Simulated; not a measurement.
# HfF2: candidate structures, part 4 of 4

Aim: relax 2 candidate structures of HfF2 by the same steps and rank them by energy.

DFT PBE, scalar-relativistic, plane waves, PAW. The steps go on from the part before.

**7. Relaxing cell and atoms (candidate B)**

Contents of input.yaml:

```yaml
crystal:
  lattice:
    - [0.0, 2.7127422008, 2.7127422008]
    - [2.7127422008, 0.0, 2.7127422008]
    - [2.7127422008, 2.7127422008, 0.0]
  atoms:
    - { symbol: Hf, position: [0.0, 0.0, 0.0] }
    - { symbol: F, position: [0.25, 0.25, 0.25] }
    - { symbol: F, position: [0.75, 0.75, 0.75] }
basis:
  ecutwfc: 420
kpoints:
  mp_grid: { grid: [14, 14, 14] }
hamiltonian:
  xc: pbe
scf:
  occupations: { method: gaussian, width: 0.1 }
output:
  forces: true
  stress: true
  eigenvalues: true
relax:
  adjacent_minimum: "off"
  f_tol: 0.01
  max_steps: 80
  cell: { stress_tol: 0.05 }
```

Launch:

```
$ dft run input.yaml --threads 1 --pin off --max-ram 2560MiB --backend cpu --events-out ev --progress --plain --runs-dir out
```

The program printed:

```text
Warning: RAYON_NUM_THREADS=1 ignored (pool sized by the plan → 1); use --threads N
Engine: dft, aarch64-unknown-linux-gnu
Pseudopotentials: kind: paw
Pseudopotential: Hf, paw, valence charge 26, recommended cutoff 420 eV (normal), Hf.paw
Pseudopotential: F, paw, valence charge 7, recommended cutoff 420 eV (normal), F.paw
Functional definition: PBE
  parameter kappa = 0.804
  parameter beta = 0.06672455060314922
  exchange = pbe_x(kappa = kappa, mu = beta*pi^2/3)
  correlation = pbe_c(beta = beta)
Crystal: 3 atoms, lattice volume = 39.926 Å³
Basis set: ecut = 420 eV, 749 PW (Γ), exchange–correlation on 54×54×54 points (8 copies of the dense FFT grid, shifted against one another)
Bands: 24, of which v1, the nominal top of the filled ones, is band 20 counted from 1 (19 counted from 0)
Symmetry: 48 space group operations
Space group: Fm-3m (ITA 225), of the structure as read, at distance tolerance 3.4e-5 Å
k-points: 104 of 2744
Non-local potential: Hf, projectors of the file, l = 0: 3, l = 1: 2, l = 2: 2, l = 3: 3
Non-local potential: F, projectors of the file, l = 0: 2, l = 1: 2, l = 2: 1
PAW form: soft (Blöchl's): semilocal exchange-correlation on the pseudo side does not see the compensation charge
PAW one-centre angular grid: Hf, 590 points (default); XC on 64 Gauss nodes
PAW one-centre angular grid: F, 110 points (default); XC on 64 Gauss nodes
Initial density: superposition of atomic densities (neutral atoms: chi_scale 0, normalization atom), corrected by the library's trained network
Initial wavefunctions: pseudopotential atomic-orbital guess
Functional: x = pbe(κ = 0.804, μ = 0.2195149727645171), c = pbe(β = 0.06672455060314922)
SCF iter   1: F=—  HF=-17338.633670 eV  |F-HF|=—  |Δ(HF+E_count)|=         —  Δρ=5.64e-3  dr2=1.83e-2  ethr=1.77e-3  ⟨swp⟩=4.1  Hψ=8699  notcnv=0
preconditioner: auto → LDOS  [metal: Δε(μ)=0.008 eV  Ē_g=17.968 eV  σ=0.100 eV  W_gap=0.04  n_scr=14 (ndim 8)  ℏωp=36.2 eV  f_vac=0.014  D(μ)=2.25/eV (n_scr^D=14)  β→1.0]
SCF iter   2: F=—  HF=-17338.633346 eV  |F-HF|=—  |Δ(HF+E_count)|=   3.24e-4  Δρ=2.14e-3  dr2=2.05e-3  ethr=4.59e-5  ⟨swp⟩=2.1  Hψ=4047  notcnv=0
preconditioner: auto → Kerker (q_TF=auto, 2.729 Å⁻¹)  [metal: Δε(μ)=0.004 eV  Ē_g=17.985 eV  σ=0.100 eV  W_gap=0.02  n_scr=14 (ndim 8)  ℏωp=36.2 eV  f_vac=0.000  D(μ)=2.31/eV (n_scr^D=14)  β→0.5]
SCF iter   3: F=—  HF=-17338.633259 eV  |F-HF|=—  |Δ(HF+E_count)|=   8.69e-5  Δρ=1.13e-3  dr2=4.88e-4  ethr=5.14e-6  ⟨swp⟩=2.5  Hψ=4042  notcnv=0
SCF iter   4: F=—  HF=-17338.633169 eV  |F-HF|=—  |Δ(HF+E_count)|=   8.99e-5  Δρ=5.42e-4  dr2=6.32e-5  ethr=1.22e-6  ⟨swp⟩=2.0  Hψ=3985  notcnv=0
SCF iter   5: F=—  HF=-17338.633341 eV  |F-HF|=—  |Δ(HF+E_count)|=   1.72e-4  Δρ=2.28e-4  dr2=9.99e-6  ethr=1.58e-7  ⟨swp⟩=2.0  Hψ=4547  notcnv=0
SCF iter   6: F=—  HF=-17338.633338 eV  |F-HF|=—  |Δ(HF+E_count)|=   2.83e-6  Δρ=7.30e-5  dr2=1.14e-6  ethr=2.50e-8  ⟨swp⟩=2.0  Hψ=4055  notcnv=0
SCF iter   7: F=—  HF=-17338.633339 eV  |F-HF|=—  |Δ(HF+E_count)|=   7.87e-7  Δρ=2.05e-5  dr2=1.46e-7  ethr=2.85e-9  ⟨swp⟩=2.0  Hψ=4579  notcnv=0
SCF iter   8: F=-17338.633339 eV  HF=-17338.633339 eV  |F-HF|=5.16e-9  |Δ(HF+E_count)|=   2.74e-8  Δρ=5.04e-6  dr2=5.44e-9  ethr=2.50e-10  ⟨swp⟩=4.3  Hψ=9072  notcnv=0
SCF 1 converged in 8 iterations: F = -17338.633339 eV  dr2 = 5.44e-9
relax step   1: F+E_penalty+E_count = -17338.63333873 eV  Δ(F+E_penalty+E_count) = +0.000e0 eV  max|allowed force component| = 6.168e-18 eV/Å  Δτ_max = 0.0000 Å  P = -1.757 GPa  Ω = 39.926 Å³  (8 SCF iters, dr2 threshold 1.00e-7 eV, accepted)
Crystal: 3 atoms, lattice volume = 39.284 Å³
Initial density: handed on by an earlier stage of this run
Initial wavefunctions: those handed on with the density
iter 1 solved again at ethr=1.37e-5 eV; its pass at ethr=3.10e-3 eV (dr2=5.46e-3 eV) is discarded
SCF iter   1: F=—  HF=-17338.640484 eV  |F-HF|=—  |Δ(HF+E_count)|=         —  Δρ=3.10e-3  dr2=5.35e-3  ethr=1.37e-5  ⟨swp⟩=1.0  Hψ=11563  notcnv=0
preconditioner: auto → Kerker (q_TF=auto, 2.737 Å⁻¹)  [metal: Δε(μ)=0.010 eV  Ē_g=18.051 eV  σ=0.100 eV  W_gap=0.06  n_scr=14 (ndim 8)  ℏωp=36.5 eV  f_vac=0.000  D(μ)=2.36/eV (n_scr^D=26)]
SCF iter   2: F=—  HF=-17338.639276 eV  |F-HF|=—  |Δ(HF+E_count)|=   1.21e-3  Δρ=1.46e-3  dr2=9.02e-4  ethr=1.34e-5  ⟨swp⟩=2.0  Hψ=3218  notcnv=0
SCF iter   3: F=—  HF=-17338.638988 eV  |F-HF|=—  |Δ(HF+E_count)|=   2.88e-4  Δρ=6.37e-4  dr2=2.63e-4  ethr=2.25e-6  ⟨swp⟩=2.0  Hψ=3823  notcnv=0
SCF iter   4: F=—  HF=-17338.639085 eV  |F-HF|=—  |Δ(HF+E_count)|=   9.69e-5  Δρ=2.26e-4  dr2=1.29e-5  ethr=6.58e-7  ⟨swp⟩=2.0  Hψ=4541  notcnv=0
SCF iter   5: F=—  HF=-17338.639088 eV  |F-HF|=—  |Δ(HF+E_count)|=   3.06e-6  Δρ=1.16e-4  dr2=3.92e-6  ethr=3.23e-8  ⟨swp⟩=2.0  Hψ=3779  notcnv=0
SCF iter   6: F=—  HF=-17338.639090 eV  |F-HF|=—  |Δ(HF+E_count)|=   1.97e-6  Δρ=4.00e-5  dr2=7.08e-7  ethr=9.80e-9  ⟨swp⟩=2.0  Hψ=4025  notcnv=0
SCF iter   7: F=-17338.639090 eV  HF=-17338.639090 eV  |F-HF|=5.54e-8  |Δ(HF+E_count)|=   1.66e-7  Δρ=1.56e-5  dr2=1.46e-7  ethr=7.50e-10  ⟨swp⟩=4.0  Hψ=8602  notcnv=0
SCF 2 converged in 7 iterations: F = -17338.639090 eV  dr2 = 1.46e-7
relax step   2: F+E_penalty+E_count = -17338.63909009 eV  Δ(F+E_penalty+E_count) = -5.751e-3 eV  max|allowed force component| = 2.621e-17 eV/Å  Δτ_max = 0.0000 Å  P = +0.139 GPa  Ω = 39.284 Å³  energy of the carried Pulay correction = +2.464e-3 eV  (7 SCF iters, dr2 threshold 3.00e-7 eV, accepted)
Crystal: 3 atoms, lattice volume = 39.331 Å³
iter 1 solved again at ethr=7.46e-8 eV; its pass at ethr=3.10e-3 eV (dr2=2.99e-5 eV) is discarded
SCF iter   1: F=—  HF=-17338.638764 eV  |F-HF|=—  |Δ(HF+E_count)|=         —  Δρ=2.23e-4  dr2=2.79e-5  ethr=7.46e-8  ⟨swp⟩=2.1  Hψ=11208  notcnv=0
preconditioner: auto → Kerker (q_TF=auto, 2.736 Å⁻¹)  [metal: Δε(μ)=0.003 eV  Ē_g=18.065 eV  σ=0.100 eV  W_gap=0.02  n_scr=14 (ndim 8)  ℏωp=36.5 eV  f_vac=0.000  D(μ)=2.29/eV (n_scr^D=14)]
SCF iter   2: F=—  HF=-17338.638932 eV  |F-HF|=—  |Δ(HF+E_count)|=   1.68e-4  Δρ=1.04e-4  dr2=5.01e-6  ethr=6.98e-8  ⟨swp⟩=2.1  Hψ=3286  notcnv=0
SCF iter   3: F=—  HF=-17338.638930 eV  |F-HF|=—  |Δ(HF+E_count)|=   1.64e-6  Δρ=4.52e-5  dr2=1.42e-6  ethr=1.25e-8  ⟨swp⟩=2.0  Hψ=3875  notcnv=0
SCF iter   4: F=—  HF=-17338.638930 eV  |F-HF|=—  |Δ(HF+E_count)|=   4.59e-7  Δρ=1.52e-5  dr2=5.54e-8  ethr=3.54e-9  ⟨swp⟩=2.0  Hψ=4485  notcnv=0
SCF iter   5: F=-17338.638930 eV  HF=-17338.638930 eV  |F-HF|=8.65e-9  |Δ(HF+E_count)|=   9.98e-9  Δρ=7.39e-6  dr2=9.97e-9  ethr=1.22e-10  ⟨swp⟩=4.8  Hψ=9434  notcnv=0
SCF 3 converged in 5 iterations: F = -17338.638930 eV  dr2 = 9.97e-9
relax step   3: F+E_penalty+E_count = -17338.63892993 eV  Δ(F+E_penalty+E_count) = +1.602e-4 eV  max|allowed force component| = 4.395e-17 eV/Å  Δτ_max = 0.0000 Å  P = -0.003 GPa  Ω = 39.331 Å³  energy of the carried Pulay correction = +2.285e-3 eV  (5 SCF iters, dr2 threshold 4.86e-8 eV, accepted)
Initial wavefunctions: pseudopotential atomic-orbital guess (no wavefunctions were taken with the density)
iter 1 solved again at ethr=5.17e-8 eV; its pass at ethr=3.10e-3 eV (dr2=2.07e-5 eV) is discarded
SCF iter   1: F=—  HF=-17338.636659 eV  |F-HF|=—  |Δ(HF+E_count)|=         —  Δρ=1.59e-4  dr2=1.58e-6  ethr=5.17e-8  ⟨swp⟩=3.1  Hψ=16259  notcnv=0
preconditioner: auto → Kerker (q_TF=auto, 2.736 Å⁻¹)  [metal: Δε(μ)=0.000 eV  Ē_g=18.056 eV  σ=0.100 eV  W_gap=0.00  n_scr=14 (ndim 8)  ℏωp=36.5 eV  f_vac=0.000  D(μ)=2.29/eV (n_scr^D=14)]
SCF iter   2: F=—  HF=-17338.636832 eV  |F-HF|=—  |Δ(HF+E_count)|=   1.73e-4  Δρ=6.85e-5  dr2=4.93e-7  ethr=3.95e-9  ⟨swp⟩=2.0  Hψ=4536  notcnv=0
SCF iter   3: F=—  HF=-17338.636832 eV  |F-HF|=—  |Δ(HF+E_count)|=   1.76e-7  Δρ=3.54e-5  dr2=9.04e-8  ethr=1.23e-9  ⟨swp⟩=3.0  Hψ=4018  notcnv=0
SCF iter   4: F=—  HF=-17338.636832 eV  |F-HF|=—  |Δ(HF+E_count)|=   7.73e-8  Δρ=7.45e-6  dr2=5.69e-9  ethr=2.26e-10  ⟨swp⟩=2.0  Hψ=3932  notcnv=0
SCF iter   5: F=—  HF=-17338.636832 eV  |F-HF|=—  |Δ(HF+E_count)|=   6.47e-9  Δρ=2.20e-6  dr2=1.72e-9  ethr=1.42e-11  ⟨swp⟩=2.0  Hψ=4593  notcnv=0
SCF iter   6: F=—  HF=-17338.636832 eV  |F-HF|=—  |Δ(HF+E_count)|=  3.64e-11  Δρ=8.25e-7  dr2=2.82e-10  ethr=4.31e-12  ⟨swp⟩=2.0  Hψ=4499  notcnv=0
SCF iter   7: F=—  HF=-17338.636832 eV  |F-HF|=—  |Δ(HF+E_count)|=  1.82e-11  Δρ=2.42e-7  dr2=3.35e-11  ethr=1.00e-12  ⟨swp⟩=2.0  Hψ=3789  notcnv=0
SCF iter   8: F=-17338.636832 eV  HF=-17338.636832 eV  |F-HF|=0.00e0  |Δ(HF+E_count)|=  1.09e-11  Δρ=6.89e-8  dr2=1.86e-12  ethr=1.00e-12  ⟨swp⟩=5.5  Hψ=11736  notcnv=0
SCF 4 converged in 8 iterations: F = -17338.636832 eV  dr2 = 1.86e-12
relax step   4: F+E_penalty+E_count = -17338.63683197 eV  Δ(F+E_penalty+E_count) = +2.098e-3 eV  max|allowed force component| = 2.853e-17 eV/Å  Δτ_max = 0.0000 Å  P = -0.116 GPa  Ω = 39.331 Å³  stress off target by 1.16e-1 GPa  SCF on the basis re-selected at this cell (its energy is not comparable with the rows above)  (8 SCF iters)
basis re-selected at this cell: Δ(F+E_penalty+E_count) = +2.098e-3 eV, ΔP = -0.113 GPa vs the last step (what re-selecting the basis moved, of the pressure what is left beyond the Pulay correction that the steps carried, after the strain that the cell walked since its last selection, with what the two solves' SCF thresholds leave and, on support functions, any second-order correction that the steps lacked; it is no measure of the basis error at this ecutwfc). This SCF's stress stands 1.16e-1 GPa from its target on what of the cell is left free (relax.cell.stress_tol is 5.00e-2 GPa) and its largest allowed force component is 2.85e-17 eV/Å (relax.f_tol is 1.00e-2 eV/Å): not within both, so this SCF does not close the relaxation
Crystal: 3 atoms, lattice volume = 39.293 Å³
iter 1 solved again at ethr=5.22e-8 eV; its pass at ethr=3.10e-3 eV (dr2=2.09e-5 eV) is discarded
SCF iter   1: F=—  HF=-17338.636825 eV  |F-HF|=—  |Δ(HF+E_count)|=         —  Δρ=1.89e-4  dr2=1.97e-5  ethr=5.22e-8  ⟨swp⟩=2.0  Hψ=11178  notcnv=0
preconditioner: auto → Kerker (q_TF=auto, 2.736 Å⁻¹)  [metal: Δε(μ)=0.015 eV  Ē_g=18.056 eV  σ=0.100 eV  W_gap=0.08  n_scr=14 (ndim 8)  ℏωp=36.5 eV  f_vac=0.000  D(μ)=2.29/eV (n_scr^D=14)]
SCF iter   2: F=—  HF=-17338.636994 eV  |F-HF|=—  |Δ(HF+E_count)|=   1.69e-4  Δρ=9.07e-5  dr2=3.20e-6  ethr=4.94e-8  ⟨swp⟩=2.0  Hψ=3231  notcnv=0
SCF iter   3: F=—  HF=-17338.636993 eV  |F-HF|=—  |Δ(HF+E_count)|=   1.01e-6  Δρ=4.04e-5  dr2=1.06e-6  ethr=8.01e-9  ⟨swp⟩=2.0  Hψ=3828  notcnv=0
SCF iter   4: F=—  HF=-17338.636992 eV  |F-HF|=—  |Δ(HF+E_count)|=   2.99e-7  Δρ=1.37e-5  dr2=4.97e-8  ethr=2.64e-9  ⟨swp⟩=2.0  Hψ=4480  notcnv=0
SCF iter   5: F=-17338.636992 eV  HF=-17338.636992 eV  |F-HF|=6.54e-9  |Δ(HF+E_count)|=   9.74e-9  Δρ=7.24e-6  dr2=1.48e-8  ethr=8.42e-11  ⟨swp⟩=4.7  Hψ=9204  notcnv=0
SCF 5 converged in 5 iterations: F = -17338.636992 eV  dr2 = 1.48e-8
relax step   5: F+E_penalty+E_count = -17338.63699243 eV  Δ(F+E_penalty+E_count) = -1.605e-4 eV  max|allowed force component| = 4.048e-17 eV/Å  Δτ_max = 0.0000 Å  P = -0.003 GPa  Ω = 39.293 Å³  energy of the carried Pulay correction = +1.464e-4 eV  (5 SCF iters, dr2 threshold 3.37e-8 eV, accepted)
iter 1 solved again at ethr=6.57e-8 eV; its pass at ethr=3.10e-3 eV (dr2=2.63e-5 eV) is discarded
SCF iter   1: F=—  HF=-17338.636637 eV  |F-HF|=—  |Δ(HF+E_count)|=         —  Δρ=2.06e-5  dr2=5.80e-8  ethr=6.57e-8  ⟨swp⟩=3.0  Hψ=15942  notcnv=0
SCF iter   2: F=—  HF=-17338.636809 eV  |F-HF|=—  |Δ(HF+E_count)|=   1.72e-4  Δρ=1.36e-5  dr2=4.60e-8  ethr=1.45e-10  ⟨swp⟩=3.3  Hψ=6055  notcnv=0
SCF iter   3: F=—  HF=-17338.636809 eV  |F-HF|=—  |Δ(HF+E_count)|=   4.06e-9  Δρ=7.31e-6  dr2=1.13e-8  ethr=1.15e-10  ⟨swp⟩=3.0  Hψ=4047  notcnv=0
SCF iter   4: F=—  HF=-17338.636809 eV  |F-HF|=—  |Δ(HF+E_count)|=   3.41e-9  Δρ=4.56e-6  dr2=5.21e-9  ethr=2.82e-11  ⟨swp⟩=2.0  Hψ=4133  notcnv=0
SCF iter   5: F=—  HF=-17338.636809 eV  |F-HF|=—  |Δ(HF+E_count)|=  8.73e-10  Δρ=1.89e-6  dr2=1.15e-9  ethr=1.30e-11  ⟨swp⟩=2.7  Hψ=4462  notcnv=0
SCF iter   6: F=—  HF=-17338.636809 eV  |F-HF|=—  |Δ(HF+E_count)|=  1.82e-11  Δρ=4.79e-7  dr2=1.30e-10  ethr=2.87e-12  ⟨swp⟩=2.0  Hψ=3873  notcnv=0
SCF iter   7: F=-17338.636809 eV  HF=-17338.636809 eV  |F-HF|=7.28e-12  |Δ(HF+E_count)|=  1.09e-11  Δρ=1.19e-7  dr2=4.12e-12  ethr=1.00e-12  ⟨swp⟩=4.4  Hψ=13022  notcnv=0
SCF 6 converged in 7 iterations: F = -17338.636809 eV  dr2 = 4.12e-12
relax step   6: F+E_penalty+E_count = -17338.63680932 eV  Δ(F+E_penalty+E_count) = +1.831e-4 eV  max|allowed force component| = 4.202e-17 eV/Å  Δτ_max = 0.0000 Å  P = -0.007 GPa  Ω = 39.293 Å³  stress off target by 7.05e-3 GPa  SCF on the basis re-selected at this cell (its energy is not comparable with the rows above)  (7 SCF iters)
basis re-selected at this cell: Δ(F+E_penalty+E_count) = +1.831e-4 eV, ΔP = -0.004 GPa vs the last step (what re-selecting the basis moved, of the pressure what is left beyond the Pulay correction that the steps carried, after the strain that the cell walked since its last selection, with what the two solves' SCF thresholds leave and, on support functions, any second-order correction that the steps lacked; it is no measure of the basis error at this ecutwfc). This SCF's stress stands 7.05e-3 GPa from its target on what of the cell is left free (relax.cell.stress_tol is 5.00e-2 GPa) and its largest allowed force component is 4.20e-17 eV/Å (relax.f_tol is 1.00e-2 eV/Å): within both
SCF converged after 7 iterations
Free energy (F): -17338.636809 eV
Harris-Foulkes:  -17338.636809 eV  (|F-HF|=7.28e-12)
Internal energy: -17338.625368 eV  (E = F + TS)
E sigma→0 (E₀):  -17338.631089 eV
Entropy (-TS):   -0.011441 eV (-3.814 meV/atom)
Fermi energy:    16.424066 eV
--- Per-component energies (eV) ---
  E_band       = -101.475295
  E_kinetic    = 834.529439
  E_local      = -6603.880630  (includes V_loc(G=0)·N_el)
  E_nonlocal   = -1098.989968
  E_hartree    = 2967.516166
  E_xc         = -456.917051
  E_vxc        = -467.521706  (∫ρ·V_xc dr)
  E_paw        = -7325.131326  (= ΣΔE_a)
  E_vpaw       = 1299.351097  (= ΣTr[D̂ρ^β])
  E_aug_tail   = 0.004102  (compensation charges beyond the density's cutoff)
  E_ewald      = -5655.756101
  E_smearing   = -0.011441  (= −TS)
  E_closure    = 0.000000  (closes the sum)
  Σ components = -17338.636809   (vs F -17338.636809, Δ=0.00e0)
--- Forces (eV/Å), atoms counted from 1 ---
  atom   1  Hf    -0.00000000     0.00000000     0.00000000
  atom   2  F      0.00000000     0.00000000     0.00000000
  atom   3  F      0.00000000    -0.00000000    -0.00000000
  max |Σ_I F_I| component: 1.62e-17 eV/Å
--- Stress (GPa, compression-positive) ---
       -0.007054      -0.000000       0.000000
       -0.000000      -0.007054      -0.000000
        0.000000      -0.000000      -0.007054
  P = ⅓ Tr σ = -0.0071 GPa (-0.071 kbar)
--- Band table (eV; the first three rows and the last of 104) ---
  k-point 0: bands = ["-48.2698", "-16.8658", "-16.8658", "-16.8658", "-11.7590", "-10.7890", "1.7986", "1.8135", "1.8135", "1.8135", "1.8145", "1.8145", "1.8145", "5.8353", "5.8353", "5.8353", "8.1542", "8.1542", "8.1542", "14.3521", "16.3692", "16.3692", "19.6019", "19.6019"]
  k-point 1: bands = ["-48.2696", "-16.8832", "-16.8670", "-16.8670", "-11.7259", "-10.8027", "1.7951", "1.8122", "1.8122", "1.8135", "1.8154", "1.8154", "1.8154", "5.8646", "5.8646", "5.8956", "8.0599", "8.1232", "8.1232", "14.5278", "16.3894", "16.3894", "19.5159", "19.5791"]
  k-point 2: bands = ["-48.2688", "-16.9309", "-16.8705", "-16.8705", "-11.6357", "-10.8388", "1.7858", "1.8086", "1.8086", "1.8136", "1.8178", "1.8178", "1.8180", "5.9476", "5.9476", "6.0644", "7.8150", "8.0360", "8.0360", "15.0023", "16.4442", "16.4442", "19.2918", "19.5148"]
  k-point 103: bands = ["-48.2627", "-17.1165", "-17.0489", "-16.9274", "-11.0353", "-10.9779", "1.7312", "1.7891", "1.7946", "1.7961", "1.8348", "1.8416", "1.8449", "5.5876", "6.0389", "7.0640", "7.3423", "7.9376", "8.3570", "15.8087", "17.1768", "17.4983", "17.8412", "18.9830"]
--- Relaxed structure (4 steps of the walk, 4 accepted, 2 SCFs on fresh bases) ---
  F+E_penalty+E_count = -17338.63680932 eV   max|allowed force component| = 4.202e-17 eV/Å   (the final SCF, on the basis selected at the relaxed cell)
  cell:  # Å, volume = 39.2927 Å³
    - [4.092226423119793e-34, 2.6983227764303503, 2.6983227764303503]
    - [2.6983227764303503, 2.3088346932052922e-34, 2.6983227764303503]
    - [2.6983227764303503, 2.6983227764303503, -1.7833802115134549e-34]
  atoms:
    - { symbol: Hf, position: [2.5690011971302217e-34, -1.8371663226368217e-34, -1.0319345263770939e-34] }
    - { symbol: F, position: [0.25, 0.25, 0.25] }
    - { symbol: F, position: [0.7499999999999998, 0.7499999999999998, 0.7499999999999998] }
```

It took 61 s on 1 thread of Arm Neoverse N1, shared host; peak memory 0.38 GiB.

Step by step:

| step | E - E(step 1) (eV/cell) | largest force component (eV/Å) | pressure (GPa) | volume (Å³) |
| --- | --- | --- | --- | --- |
| 1 | 0.0000 | 0.0000 | -1.76 | 39.93 |
| 2 | -0.0058 | 0.0000 | 0.14 | 39.28 |
| 3 | -0.0056 | 0.0000 | 0.00 | 39.33 |
| 4 | -0.0035 | 0.0000 | -0.12 | 39.33 |
| 5 | -0.0037 | 0.0000 | 0.00 | 39.29 |
| 6 | -0.0035 | 0.0000 | -0.01 | 39.29 |

Step 1 is the start. Steps 4, 6 each repeat the geometry before them on a plane-wave basis chosen anew, so the energy can jump there without any move.

Lengths and angles in the start's conventional setting:

|  | before | after | change |
| --- | --- | --- | --- |
| a (Å) | 5.425 | 5.397 | -0.5 % |
| b (Å) | 5.425 | 5.397 | -0.5 % |
| c (Å) | 5.425 | 5.397 | -0.5 % |
| volume (Å³/atom) | 13.31 | 13.10 | -1.6 % |
| shortest distance (Å) | 2.349 | 2.337 | -0.5 % |
| space group (0.01 Å) | Fm-3m | Fm-3m | same |

Forces and stress were held to the start's 48 operations: a distortion of lower symmetry was not tested.

**8. Changed: mixing.algorithm anderson, mixing.beta 0.5, mixing.ndim 8**

Contents of input.yaml:

```yaml
crystal:
  lattice:
    - [0.0, 2.6983227764, 2.6983227764]
    - [2.6983227764, 0.0, 2.6983227764]
    - [2.6983227764, 2.6983227764, 0.0]
  atoms:
    - { symbol: Hf, position: [0.0, 0.0, 0.0] }
    - { symbol: F, position: [0.25, 0.25, 0.25] }
    - { symbol: F, position: [0.75, 0.75, 0.75] }
basis:
  ecutwfc: 420
kpoints:
  mp_grid: { grid: [14, 14, 14] }
hamiltonian:
  xc: pbe
scf:
  occupations: { method: gaussian, width: 0.1 }
  mixing: { algorithm: anderson, beta: 0.5, ndim: 8 }
output:
  forces: true
  eigenvalues: true
  stress: true
```

Launch:

```
$ dft run input.yaml --threads 1 --pin off --max-ram 2560MiB --backend cpu --events-out ev --progress --plain --runs-dir out
```

The program printed (excerpt; [...] marks lines left out):

```text
Warning: RAYON_NUM_THREADS=1 ignored (pool sized by the plan → 1); use --threads N
[...]
[... 4 set-up lines as earlier in the session ...]
[...]
Crystal: 3 atoms, lattice volume = 39.293 Å³
[...]
Fermi energy:    16.424062 eV
[...]
--- Forces (eV/Å), atoms counted from 1 ---
  atom   1  Hf    -0.00000000     0.00000000    -0.00000000
  atom   2  F      0.00000000     0.00000000     0.00000000
  atom   3  F     -0.00000000    -0.00000000    -0.00000000
[...]
--- Stress (GPa, compression-positive) ---
       -0.006825      -0.000000       0.000000
       -0.000000      -0.006825      -0.000000
       -0.000000       0.000000      -0.006825
  P = ⅓ Tr σ = -0.0068 GPa (-0.068 kbar)
--- Band table (eV; the first three rows and the last of 104) ---
[... band rows left out ...]
[...]
```

It took 11 s on 1 thread of Arm Neoverse N1, shared host; peak memory 0.36 GiB.

```tsv
run	ending	energy change	pressure (GPa)	gap (eV)	force (eV/Å)	cycles	time
step 7	converged	0	0.0	0.00	0.00	-	61 s
variant	converged	0.0 meV/atom	0.0	0.00	0.00	10	11 s
```

The changed mixing doesn't alter the result here (within 0.5 meV/atom).

**9. Results**

This closing draws on all 4 parts.

Formation energies count from the elements, computed with the same settings in runs not shown here.

```
candidate                           start  space group at the end  atoms  volume (Å³/atom)  energy above the lowest (meV/atom)  gap on the mesh (eV)  formation energy (eV/atom)
        A    Cu2Sb type (P4/nmm, No. 129)                  P4/nmm      6             11.76                                 0.0                  0.54                      -2.248
        B  fluorite type (Fm-3m, No. 225)                   Fm-3m      3             13.10                               220.8                  0.00                      -2.028
```

A (P4/nmm) is lowest, 221 meV/atom under B. Other structures, not tried here, may lie lower. With -2.25 eV/atom the lowest lies under the elements, which doesn't yet make it stable against other compounds of them. Spin-orbit coupling is left out, which matters for the bands of Hf.

The gaps are Kohn-Sham values of a semilocal functional, not quasiparticle or optical gaps. Such gaps usually fall short of the measured ones.
